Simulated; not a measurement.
This session for a single point from an input written key by key of C2H4SSe, SMILES CC(S)=[Se] with the program through its Python package holds a mistake.

Contents of `input.yaml`:
```yaml
crystal:
  periodic: [false, false, false]
  atoms:
    - { symbol: C, position_ang: [0.0383, 0.8814, 0.3417] }
    - { symbol: C, position_ang: [-0.3258, -0.402, -0.2816] }
    - { symbol: S, position_ang: [-0.1303, -1.9164, 0.6286] }
    - { symbol: Se, position_ang: [-0.9882, -0.3802, -2.3563] }
    - { symbol: H, position_ang: [0.3563, 0.7944, 1.3534] }
    - { symbol: H, position_ang: [-0.9268, 1.5672, 0.3355] }
    - { symbol: H, position_ang: [0.7994, 1.434, -0.2682] }
    - { symbol: H, position_ang: [1.2693, -2.0356, 0.191] }
basis:
  gaussian: { orbitals: def2-SVP }
hamiltonian:
  xc: b3lyp
output:
  forces: true
```

The cells in order, each with its output:

```python
import dft as az
import numpy as np
import pandas as pd
```

```python
session = az.Session.from_deck("input.yaml")
report = session.execute().report
```

    Traceback (most recent call last):
      File "<cell 2>", line 2, in <module>
        report = session.execute().report
                 ^^^^^^^^^^^^^^^
    AttributeError: 'dft.Session' object has no attribute 'execute'

Why does it end like this?

The fault: a session has to be planned before it's executed. The change:

```diff
--- before
+++ after
@@
 session = az.Session.from_deck("input.yaml")
-report = session.execute().report
+report = session.plan(threads=1).execute().report
```

Run as a notebook:

(earlier cells as before)

**Cell 2**
```python
session = az.Session.from_deck("input.yaml")
report = session.plan(threads=1).execute().report
```

**Cell 3**
```python
print(f"E = {report['free_energy_ev']:.6f} eV = {report['free_energy_ev'] / 27.211386246:.7f} Ha")
print("converged:", report["converged"], " doubts:", report["published_state_doubts"] or "none")
symbols = ["C", "C", "S", "Se", "H", "H", "H", "H"]
```
Output:
```text
E = -78310.029131 eV = -2877.8404901 Ha
converged: True  doubts: none
```

**Cell 4**
```python
print("forces (eV/A)")
for symbol, f in zip(symbols, report["forces_ev_ang"]):
    print(f"  {symbol:2s} {f[0]:9.4f} {f[1]:9.4f} {f[2]:9.4f}")
charges = report["charge_distribution"]
table = pd.DataFrame({"atom": symbols, "mulliken": charges["mulliken_charges_e"], "lowdin": charges["lowdin_charges_e"]})
print(table.round(3).to_string())
print("dipole (e A):", np.round(charges["dipole_moment_e_ang"], 4) + 0.0)
```
Output:
```text
forces (eV/A)
  C    -1.8803    1.8948   -1.3624
  C    -1.1567   -0.2171   -4.4411
  S     1.9059   -0.0733   -0.9509
  Se    1.3307   -0.1445    4.5156
  H     0.4895   -0.2192    1.2103
  H     1.6753   -1.0129   -0.0248
  H    -0.4277   -0.2672    0.2818
  H    -1.9367    0.0393    0.7716
  atom  mulliken  lowdin
0    C     0.077  -0.036
1    C    -0.281  -0.250
2    S     0.015   0.255
3   Se    -0.107  -0.086
4    H     0.026  -0.015
5    H     0.087   0.063
6    H     0.077   0.038
7    H     0.107   0.032
dipole (e A): [0.3805 0.188  0.457 ]
```

What to keep in mind:
- Total energies depend on the basis set; only differences at equal settings carry meaning.
- The geometry is a force-field or estimated start, not a minimum of this method, and the basis set is short of its limit.
- The Löwdin charges here are taken after orthogonalising the functions within each atom; they differ from plain Löwdin charges, and their signs can be unphysical.
- Timing: 7.9 s on 1 thread of Arm Neoverse N1, on a shared host, peak memory 0.3 GiB.
